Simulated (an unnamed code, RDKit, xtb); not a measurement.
# C3H10SSi2: which of the isomers drawn lies lowest?

A sample of isomers of C3H10SSi2 is drawn. Aim: find which of them has the lowest free energy at 298.15 K, then its properties. The sample is small against all isomers, and the most stable one of this formula need not be in it.

The funnel: GFN2-xTB relaxations, single points with a density functional, relaxations at r2SCAN-D4/def2-SVP, harmonic vibrations (at GFN2-xTB), and a last energy at a higher level. All values are calculated.

## Step 1: Drawing up candidates

Isomers were taken from a list of plausible structures; this is a sample, not all of them. That gives 14 candidates.

| label | SMILES | spin |
| --- | --- | --- |
| c025 | C1CSC[SiH2][SiH2]1 | singlet |
| c212 | CS[SiH2]/C=C/[SiH3] | singlet |
| c358 | C=CS[SiH2][SiH2]C | singlet |
| c405 | C=C([SiH2][SiH3])SC | singlet |
| c408 | C/C([SiH3])=C\S[SiH3] | singlet |
| c493 | CS[SiH2][C@@H]1C[SiH2]1 | singlet |
| c543 | [SiH3]S[SiH2]C1CC1 | singlet |
| c566 | C[Si@H]1C[Si@@H](S)C1 | singlet |
| c577 | CSC=C([SiH3])[SiH3] | singlet |
| c582 | C=C[SiH2]CS[SiH3] | singlet |
| c693 | C=C(C[SiH3])S[SiH3] | singlet |
| c795 | C1C[SiH2][SiH2]SC1 | singlet |
| c875 | C=CC[SiH2]S[SiH3] | singlet |
| c926 | [SiH3]S[C@@H]1CC[SiH2]1 | singlet |

Candidates are built by distance geometry, with a force field where one applies, in up to four conformers (letters a to d).

## Step 2: Search with GFN2-xTB

All 37 starts are relaxed the same way. One of them, c566b (taken from a list of plausible isomers, embedded by distance geometry and MMFF94), in full:

Input file start.xyz:

```xyz
16
c566b
C     -1.617372    -3.206130    -1.281639
C      0.265281    -1.765920     0.631221
C     -1.030522    -0.151270    -0.998097
S      1.956376     0.986890    -0.229164
Si    -1.497172    -1.809281    -0.080078
Si     0.125884     0.124612     0.414772
H     -0.783976    -3.247941    -1.985414
H     -2.575563    -3.140639    -1.881308
H     -1.649904    -4.165966    -0.771092
H     -2.517056    -1.703381     0.931806
H      0.358553    -2.093945     1.679979
H      1.034135    -2.235418    -0.020183
H     -0.463069     0.840195     1.572766
H      2.182072     0.129854    -1.258854
H     -0.579512    -0.368798    -1.948145
H     -1.873910     0.475083    -1.120060
```

On the command line:

```
xtb start.xyz --gfn 2 --opt
```

Output, cut to the lines that bear on the results:

```text
* xtb version 6.7.1
[...]
          :  # basis functions                  52          :
[...]
          :  # electrons                        36          :
[...]
          :  Hamiltonian                  GFN2-xTB          :
[...]
          :  net charge                          0          :
          :  unpaired electrons                  0          :
[...]
   *** convergence criteria satisfied after 14 iterations ***
[...]
   *** GEOMETRY OPTIMIZATION CONVERGED AFTER 44 ITERATIONS ***
[...]
   *** convergence criteria satisfied after 3 iterations ***
[...]
         ::                     SUMMARY                     ::
         :::::::::::::::::::::::::::::::::::::::::::::::::::::
         :: total energy             -18.205206599845 Eh    ::
         :: gradient norm              0.000214848375 Eh/a0 ::
         :: HOMO-LUMO gap              4.425877094955 eV    ::
         ::.................................................::
         :: SCC energy               -18.417349899451 Eh    ::
         :: -> isotropic ES            0.042023798584 Eh    ::
         :: -> anisotropic ES          0.003625225908 Eh    ::
         :: -> anisotropic XC          0.007506651391 Eh    ::
         :: -> dispersion             -0.012662235171 Eh    ::
         :: repulsion energy           0.212143299606 Eh    ::
         :: add. restraining           0.000000000000 Eh    ::
         :: total charge              -0.000000000000 e     ::
         :::::::::::::::::::::::::::::::::::::::::::::::::::::
[...]
        18        2.0000           -0.3691931             -10.0463 (HOMO)
        19                         -0.2065451              -5.6204 (LUMO)
[...]
     #   Z          covCN         q      C6AA      α(0)
     1   6 C        3.650    -0.204    24.896     7.167
     2   6 C        3.593    -0.270    26.788     7.496
     3   6 C        3.593    -0.270    26.788     7.496
     4  16 S        1.797    -0.420   159.656    21.267
     5  14 Si       4.049     0.475    97.290    18.861
     6  14 Si       4.055     0.512    96.390    18.774
     7   1 H        0.925     0.035     2.512     2.479
     8   1 H        0.925     0.029     2.595     2.519
     9   1 H        0.925     0.029     2.595     2.519
    10   1 H        0.917    -0.091     5.265     3.589
    11   1 H        0.925     0.016     2.793     2.614
    12   1 H        0.925     0.029     2.596     2.519
    13   1 H        0.920    -0.078     4.850     3.444
    14   1 H        0.923     0.160     1.325     1.800
[...]
     #   Z sym  total        # sym  WBO       # sym  WBO       # sym  WBO
 ---------------------------------------------------------------------------
     1   6 C    3.981 --     9 H    0.991     8 H    0.991     7 H    0.987
                             5 Si   0.899
     2   6 C    3.968 --    11 H    0.987    12 H    0.981     6 Si   0.896
                             5 Si   0.887
     3   6 C    3.968 --    16 H    0.987    15 H    0.981     6 Si   0.896
                             5 Si   0.887
     4  16 S    2.034 --    14 H    0.956     6 Si   0.928
     5  14 Si   3.587 --     1 C    0.899     2 C    0.887     3 C    0.887
                            10 H    0.872
     6  14 Si   3.633 --     4 S    0.928     3 C    0.896     2 C    0.896
                            13 H    0.867
     7   1 H    0.999 --     1 C    0.987
     8   1 H    0.999 --     1 C    0.991
[...]
molecular dipole:
                 x           y           z       tot (Debye)
 q only:       -0.880      -0.612       0.153
   full:       -1.034      -0.829       0.075       3.374
molecular quadrupole (traceless):
[...]
          | TOTAL ENERGY              -18.205206599845 Eh   |
          | GRADIENT NORM               0.000214848375 Eh/α |
          | HOMO-LUMO GAP               4.425877094955 eV   |
           -------------------------------------------------
[...]
```

## Step 3: The minima found

37 of the 37 relaxations converged. 37 distinct structures remain, the lowest 22 here:

| label | start | SMILES after | spin | energy (kcal/mol) |
| --- | --- | --- | --- | --- |
| c543b | drawn | [SiH3]S[SiH2]C1CC1 | singlet | 0.0 |
| c543a | drawn | [SiH3]S[SiH2]C1CC1 | singlet | 0.3 |
| c543c | drawn | [SiH3]S[SiH2]C1CC1 | singlet | 0.5 |
| c543d | drawn | [SiH3]S[SiH2]C1CC1 | singlet | 0.8 |
| c875a | drawn | C=CC[SiH2]S[SiH3] | singlet | 5.4 |
| c875b | drawn | C=CC[SiH2]S[SiH3] | singlet | 5.9 |
| c875c | drawn | C=CC[SiH2]S[SiH3] | singlet | 5.9 |
| c875d | drawn | C=CC[SiH2]S[SiH3] | singlet | 6.6 |
| c795a | drawn | C1C[SiH2][SiH2]SC1 | singlet | 9.7 |
| c408a | drawn | C/C([SiH3])=C\S[SiH3] | singlet | 17.6 |
| c693b | drawn | C=C(C[SiH3])S[SiH3] | singlet | 18.8 |
| c926c | drawn | [SiH3]S[C@@H]1CC[SiH2]1 | singlet | 18.9 |
| c926d | drawn | [SiH3]S[C@@H]1CC[SiH2]1 | singlet | 19.3 |
| c926b | drawn | [SiH3]S[C@@H]1CC[SiH2]1 | singlet | 19.3 |
| c926a | drawn | [SiH3]S[C@@H]1CC[SiH2]1 | singlet | 19.4 |
| c693a | drawn | C=C(C[SiH3])S[SiH3] | singlet | 19.6 |
| c566b | drawn | C[Si@H]1C[Si@@H](S)C1 | singlet | 30.6 |
| c566a | drawn | C[Si@H]1C[Si@@H](S)C1 | singlet | 30.8 |
| c212b | drawn | CS[SiH2]/C=C/[SiH3] | singlet | 33.3 |
| c212a | drawn | CS[SiH2]/C=C/[SiH3] | singlet | 33.3 |
| c025a | drawn | C1CSC[SiH2][SiH2]1 | singlet | 34.0 |
| c212c | drawn | CS[SiH2]/C=C/[SiH3] | singlet | 34.0 |

## Step 4: Screening with a density functional

A choice of the minima (the low ones first, few conformers of a pattern, up to a cap) and the lowest that fell apart get a single point at r2SCAN-D4/def2-SVP on the tight-binding geometry, and one at HF/STO-3G for comparison. The lowest singlets are also tried as triplets at the same geometry (label ending in t). Within 30 kcal/mol but not screened, among others: c543c, c543d, c875c, c875d, c926b, c926a. The first, c543b:

Input file input.yaml:

```yaml
crystal:
  periodic: [false, false, false]
  atoms:
    - symbol: C
      position_ang: [-0.440539, 0.161427, 0.704881]
    - symbol: C
      position_ang: [-1.236975, 1.437139, 0.636669]
    - symbol: C
      position_ang: [-1.453430, 0.489323, 1.766187]
    - symbol: S
      position_ang: [2.569552, -0.124230, -0.637956]
    - symbol: Si
      position_ang: [2.009367, 1.475938, -1.950067]
    - symbol: Si
      position_ang: [1.388513, 0.205754, 1.131060]
    - symbol: H
      position_ang: [2.838793, 1.252340, -3.120009]
    - symbol: H
      position_ang: [2.301793, 2.741111, -1.285473]
    - symbol: H
      position_ang: [0.584473, 1.375504, -2.242735]
    - symbol: H
      position_ang: [1.788369, -0.892828, 1.999479]
    - symbol: H
      position_ang: [1.749909, 1.509598, 1.686343]
    - symbol: H
      position_ang: [-0.741771, -0.607768, 0.001676]
    - symbol: H
      position_ang: [-0.732529, 2.369778, 0.842802]
    - symbol: H
      position_ang: [-2.004510, 1.521922, -0.118814]
    - symbol: H
      position_ang: [-2.370496, -0.080382, 1.792421]
    - symbol: H
      position_ang: [-1.092583, 0.768824, 2.744592]
basis:
  gaussian:
    orbitals: def2-SVP
magnetization:
  spin_polarized: false
output:
  orbitals: {seedname: orbitals}
hamiltonian:
  xc: {name: r2SCAN}
  dispersion: d4
scf:
  lower_state_search: "off"
```

On the command line:

```
dft run input.yaml --threads 2 --pin off --max-ram 5220MiB --events-out events.jsonl --progress --plain --runs-dir runs
```

Output, cut to the lines that bear on the results:

```text
Warning: RAYON_NUM_THREADS=2 ignored (pool sized by the plan → 2); use --threads N
Functional definition: r2SCAN
  name "r2SCAN"
[...]
1651 factors; their error is unknown
[...]
mean field -29850.30873446 eV, -1096.9786127256 hartree, gradient 7.8e-6 eV, S^2 0.000000; 0 other end points of the search recorded, 0 dependent functions left out
reference -29850.30874667 eV, -1096.9786131740 hartree; 36, 36 occupied and 110, 110 virtual orbitals, 1651 factors
Total energy: -29850.42468912 eV, -1096.9828739804 hartree
Checks for a lower state left out: stability, starts, cluster_reference, orbital_swaps, neighbouring_geometries, increment
```

It took 3.3 s on 2 threads of Intel Xeon at 2.70GHz, shared host; peak memory 0.2 GiB.

Relative energies in kcal/mol, each column from its lowest structure that stays in one piece:

| label | SMILES | spin | GFN2-xTB | HF/STO-3G | r2SCAN-D4/def2-SVP |
| --- | --- | --- | --- | --- | --- |
| c795a | C1C[SiH2][SiH2]SC1 | singlet | 9.7 | 0.0 | 0.0 |
| c875b | C=CC[SiH2]S[SiH3] | singlet | 5.9 | 36.9 | 4.9 |
| c875a | C=CC[SiH2]S[SiH3] | singlet | 5.4 | 36.2 | 5.2 |
| c543a | [SiH3]S[SiH2]C1CC1 | singlet | 0.3 | 30.4 | 6.9 |
| c543b | [SiH3]S[SiH2]C1CC1 | singlet | 0.0 | 30.5 | 7.1 |
| c408a | C/C([SiH3])=C\S[SiH3] | singlet | 17.6 | 47.7 | 26.3 |
| c926c | [SiH3]S[C@@H]1CC[SiH2]1 | singlet | 18.9 | 31.0 | 26.4 |
| c926d | [SiH3]S[C@@H]1CC[SiH2]1 | singlet | 19.3 | 33.0 | 27.5 |
| c693b | C=C(C[SiH3])S[SiH3] | singlet | 18.8 | 51.6 | 28.2 |
| c693a | C=C(C[SiH3])S[SiH3] | singlet | 19.6 | 52.5 | 29.2 |
| c875bt | C=CC[SiH2]S[SiH3] | triplet | – | – | 100.1 |
| c795at | C1C[SiH2][SiH2]SC1 | triplet | – | – | 108.0 |

Measured from c795a, GFN2-xTB misplaces c693a by 19 kcal/mol against r2SCAN-D4/def2-SVP, so minima dropped on its energies alone could hide the lowest isomer.

## Step 5: Relaxing the best candidates

3 candidates are relaxed at r2SCAN-D4/def2-SVP (chosen among the lowest in one piece, one conformer a pattern). The first, c795a:

Input file input.yaml:

```yaml
crystal:
  periodic: [false, false, false]
  atoms:
    - {symbol: C, position_ang: [-0.629530, -1.216267, 1.102366]}
    - {symbol: C, position_ang: [0.219977, -2.253641, 0.365233]}
    - {symbol: C, position_ang: [-0.661956, 0.156246, 0.438466]}
    - {symbol: S, position_ang: [-1.942277, 0.360107, -0.857007]}
    - {symbol: Si, position_ang: [-0.500650, -2.809721, -1.317530]}
    - {symbol: Si, position_ang: [-1.102060, -0.868483, -2.417290]}
    - {symbol: H, position_ang: [-1.653274, -1.580153, 1.217142]}
    - {symbol: H, position_ang: [-0.219173, -1.080700, 2.108694]}
    - {symbol: H, position_ang: [0.339198, -3.121908, 1.016904]}
    - {symbol: H, position_ang: [1.222748, -1.843070, 0.222027]}
    - {symbol: H, position_ang: [0.527836, -3.592193, -2.013546]}
    - {symbol: H, position_ang: [-1.636549, -3.700968, -1.042135]}
    - {symbol: H, position_ang: [-2.181841, -0.898990, -3.393044]}
    - {symbol: H, position_ang: [0.004792, -0.091294, -2.986785]}
    - {symbol: H, position_ang: [0.304269, 0.407979, -0.000240]}
    - {symbol: H, position_ang: [-0.917223, 0.920398, 1.172299]}
basis:
  gaussian: {orbitals: def2-SVP}
hamiltonian: {xc: r2scan, dispersion: d4}
scf: {lower_state_search: off}
relax: {f_tol: 0.006}
```

On the command line:

```
dft run input.yaml --threads 2 --pin off --max-ram 5220MiB --events-out events.jsonl --progress --plain --runs-dir runs
```

Output, cut to the lines that bear on the results:

```text
Warning: RAYON_NUM_THREADS=2 ignored (pool sized by the plan → 2); use --threads N
[...]
Functional definition: r2SCAN
  name "r2SCAN"
[...]
1651 factors; their error is unknown
[...]
mean field -29850.60436613 eV, -1096.9894769890 hartree, gradient 4.8e-6 eV, S^2 0.000000; 0 other end points of the search recorded, 0 dependent functions left out
[...]
reference -29850.60437794 eV, -1096.9894774228 hartree; 36, 36 occupied and 110, 110 virtual orbitals, 1651 factors
relax step   1: F+E_penalty+E_count = -29850.73100346 eV  Δ(F+E_penalty+E_count) = +0.000e0 eV  max|allowed force component| = 6.227e-1 eV/Å  Δτ_max = 0.0000 Å  (18 SCF iters, accepted)
[...]
relax step   3: F+E_penalty+E_count = -29850.87251352 eV  Δ(F+E_penalty+E_count) = -3.014e-2 eV  max|allowed force component| = 9.814e-2 eV/Å  Δτ_max = 0.0849 Å  (19 SCF iters, accepted)
[...]
Atom 7 at    -0.061213    -1.034651     2.101346 Å, force     0.000082     0.000049     0.000149 eV/Å
Atom 8 at     0.384226    -3.142944     0.957407 Å, force     0.000262     0.000169     0.000182 eV/Å
Atom 9 at     1.235309    -1.846560     0.123967 Å, force    -0.000080    -0.000094    -0.000125 eV/Å
Atom 10 at     0.448684    -3.711474    -2.019309 Å, force     0.000493    -0.000445    -0.000758 eV/Å
Atom 11 at    -1.791096    -3.575474    -1.077172 Å, force    -0.000664    -0.000927     0.000620 eV/Å
Atom 12 at    -2.080216    -0.960039    -3.520641 Å, force    -0.000367     0.001011     0.000077 eV/Å
Atom 13 at     0.141940    -0.129948    -2.976216 Å, force     0.000513    -0.000014    -0.000360 eV/Å
Atom 14 at     0.232803     0.530122     0.082879 Å, force    -0.000266     0.000018    -0.000424 eV/Å
Atom 15 at    -1.075152     0.902100     1.214748 Å, force    -0.000330    -0.000139    -0.000394 eV/Å
Dipole moment:     0.333554    -0.104671     0.264997 e Å
Checks for a lower state left out: stability, starts, cluster_reference, orbital_swaps, neighbouring_geometries, increment
```

It took 41 s on 2 threads of Intel Xeon at 2.70GHz, shared host; peak memory 0.22 GiB.

Energy change by step (eV): 0.0000, -0.1114, -0.1415, -0.1442, -0.1474, -0.1488, -0.1146, -0.1494, -0.1495, -0.1495, -0.1495.

After the run. Bond lengths: C1–C2 1.537 Å, C1–C3 1.528 Å, C3–S4 1.850 Å, C2–Si5 1.902 Å, S4–Si6 2.160 Å, Si5–Si6 2.333 Å, C1–H7 1.104 Å, C1–H8 1.106 Å, C2–H9 1.105 Å, C2–H10 1.107 Å, Si5–H11 1.498 Å, Si5–H12 1.497 Å, Si6–H13 1.493 Å, Si6–H14 1.500 Å, C3–H15 1.104 Å, C3–H16 1.101 Å. Some angles: C1–C2–Si5 116.8°, C2–C1–C3 115.6°, C1–C3–S4 116.4°, C3–S4–Si6 100.7°, C2–Si5–Si6 104.7°, S4–Si6–Si5 101.2°, C1–C2–H9 109.5°, C1–C2–H10 109.5°, Si5–C2–H9 107.5°, Si5–C2–H10 107.4°.

## Step 6: After refinement

| label | spin | r2SCAN-D4/def2-SVP (kcal/mol) | r2SCAN-D4/def2-SVP, relaxed (kcal/mol) | time |
| --- | --- | --- | --- | --- |
| c795a | singlet | 0.0 | 0.0 | 41 s |
| c875b | singlet | 4.9 | 4.9 | 62 s |
| c543a | singlet | 6.9 | 7.4 | 30 s |

c795a: Bond lengths: C1–C2 1.537 Å, C1–C3 1.528 Å, C3–S4 1.850 Å, C2–Si5 1.902 Å, S4–Si6 2.160 Å, Si5–Si6 2.333 Å, C1–H7 1.104 Å, C1–H8 1.106 Å, C2–H9 1.105 Å, C2–H10 1.107 Å, Si5–H11 1.498 Å, Si5–H12 1.497 Å, Si6–H13 1.493 Å, Si6–H14 1.500 Å, C3–H15 1.104 Å, C3–H16 1.101 Å. Some angles: C1–C2–Si5 116.8°, C2–C1–C3 115.6°, C1–C3–S4 116.4°, C3–S4–Si6 100.7°, C2–Si5–Si6 104.7°, S4–Si6–Si5 101.2°, C1–C2–H9 109.5°, C1–C2–H10 109.5°, Si5–C2–H9 107.5°, Si5–C2–H10 107.4°.

c875b: Bond lengths: C1–C2 1.339 Å, C2–C3 1.496 Å, C3–Si5 1.893 Å, S4–Si5 2.163 Å, S4–Si6 2.152 Å, C1–H7 1.096 Å, C1–H8 1.094 Å, C2–H9 1.099 Å, C3–H10 1.106 Å, C3–H11 1.107 Å, Si5–H12 1.495 Å, Si5–H13 1.490 Å, Si6–H14 1.489 Å, Si6–H15 1.494 Å, Si6–H16 1.494 Å. Some angles: C1–C2–C3 125.4°, C2–C3–Si5 112.9°, C3–Si5–S4 111.9°, Si5–S4–Si6 99.5°, C1–C2–H9 118.9°, C3–C2–H9 115.7°, C2–C1–H7 121.6°, C2–C1–H8 121.2°, C2–C3–H10 111.3°, C2–C3–H11 111.1°.

c543a: Bond lengths: C1–C2 1.516 Å, C1–C3 1.516 Å, C2–C3 1.496 Å, S4–Si5 2.150 Å, C1–Si6 1.861 Å, S4–Si6 2.167 Å, Si5–H7 1.489 Å, Si5–H8 1.493 Å, Si5–H9 1.493 Å, Si6–H10 1.496 Å, Si6–H11 1.496 Å, C1–H12 1.099 Å, C2–H13 1.094 Å, C2–H14 1.095 Å, C3–H15 1.094 Å, C3–H16 1.095 Å. Some angles: C1–C2–C3 60.4°, C2–C1–C3 59.1°, C2–C1–Si6 121.8°, C3–C1–Si6 121.8°, C1–C3–C2 60.4°, Si5–S4–Si6 99.8°, C1–Si6–S4 106.3°, C1–C2–H13 117.2°, C1–C2–H14 118.1°, C3–C2–H13 118.4°.

## Step 7: Harmonic analysis of the finalists

The lowest few in one piece go on as finalists. In this search the thermal terms come from GFN2-xTB at its own nearest minimum. The first, c795a:

Input file start.xyz:

```xyz
16
c795a
C     -0.576395    -1.203898     1.137090
C      0.224345    -2.243168     0.336882
C     -0.732679     0.163606     0.473557
S     -2.011724     0.290755    -0.857573
Si    -0.523577    -2.815238    -1.316064
Si    -1.063350    -0.840522    -2.434549
H     -1.577617    -1.595325     1.389202
H     -0.061213    -1.034651     2.101346
H      0.384226    -3.142944     0.957407
H      1.235309    -1.846560     0.123967
H      0.448684    -3.711474    -2.019309
H     -1.791096    -3.575474    -1.077172
H     -2.080216    -0.960039    -3.520641
H      0.141940    -0.129948    -2.976216
H      0.232803     0.530122     0.082879
H     -1.075152     0.902100     1.214748
```

On the command line:

```
xtb start.xyz --gfn 2 --ohess tight
```

Output, cut to the lines that bear on the results:

```text
* xtb version 6.7.1
[...]
          :  # basis functions                  52          :
[...]
          :  # electrons                        36          :
[...]
          :  Hamiltonian                  GFN2-xTB          :
[...]
          :  net charge                          0          :
          :  unpaired electrons                  0          :
[...]
   *** convergence criteria satisfied after 14 iterations ***
[...]
   *** GEOMETRY OPTIMIZATION CONVERGED AFTER 20 ITERATIONS ***
[...]
   *** convergence criteria satisfied after 3 iterations ***
[...]
         ::                     SUMMARY                     ::
         :::::::::::::::::::::::::::::::::::::::::::::::::::::
         :: total energy             -18.238485229158 Eh    ::
         :: gradient norm              0.000087180778 Eh/a0 ::
         :: HOMO-LUMO gap              3.714775671774 eV    ::
         ::.................................................::
         :: SCC energy               -18.433677045252 Eh    ::
         :: -> isotropic ES            0.030321584804 Eh    ::
         :: -> anisotropic ES          0.001027002998 Eh    ::
         :: -> anisotropic XC          0.008271626368 Eh    ::
         :: -> dispersion             -0.014064232873 Eh    ::
         :: repulsion energy           0.195191816094 Eh    ::
         :: add. restraining           0.000000000000 Eh    ::
         :: total charge              -0.000000000000 e     ::
         :::::::::::::::::::::::::::::::::::::::::::::::::::::
[...]
        18        2.0000           -0.3545584              -9.6480 (HOMO)
        19                         -0.2180427              -5.9332 (LUMO)
[...]
molecular dipole:
                 x           y           z       tot (Debye)
 q only:        0.607      -0.942      -0.386
   full:        0.914      -0.828       0.027       3.135
molecular quadrupole (traceless):
[...]
          | TOTAL ENERGY              -18.238485229160 Eh   |
          | TOTAL ENTHALPY            -18.111247784715 Eh   |
          | TOTAL FREE ENERGY         -18.154069801188 Eh   |
          | GRADIENT NORM               0.000087199181 Eh/α |
[...]
```

Hardware: 2 threads of Intel Xeon at 2.70GHz, shared host.

## Step 8: Zero-point energy and free-energy terms

As xtb prints them, at 298.15 K, with its own treatment of low modes:

| label | SMILES | spin | lowest mode (cm⁻¹) | zero-point (kcal/mol) | G − E (kcal/mol) |
| --- | --- | --- | --- | --- | --- |
| c795a | C1C[SiH2][SiH2]SC1 | singlet | 70 | 73.8 | 53.0 |
| c875b | C=CC[SiH2]S[SiH3] | singlet | 35 | 70.3 | 47.4 |
| c543a | [SiH3]S[SiH2]C1CC1 | singlet | 24 | 71.5 | 49.1 |

(Part 1 of 2 ends here.)
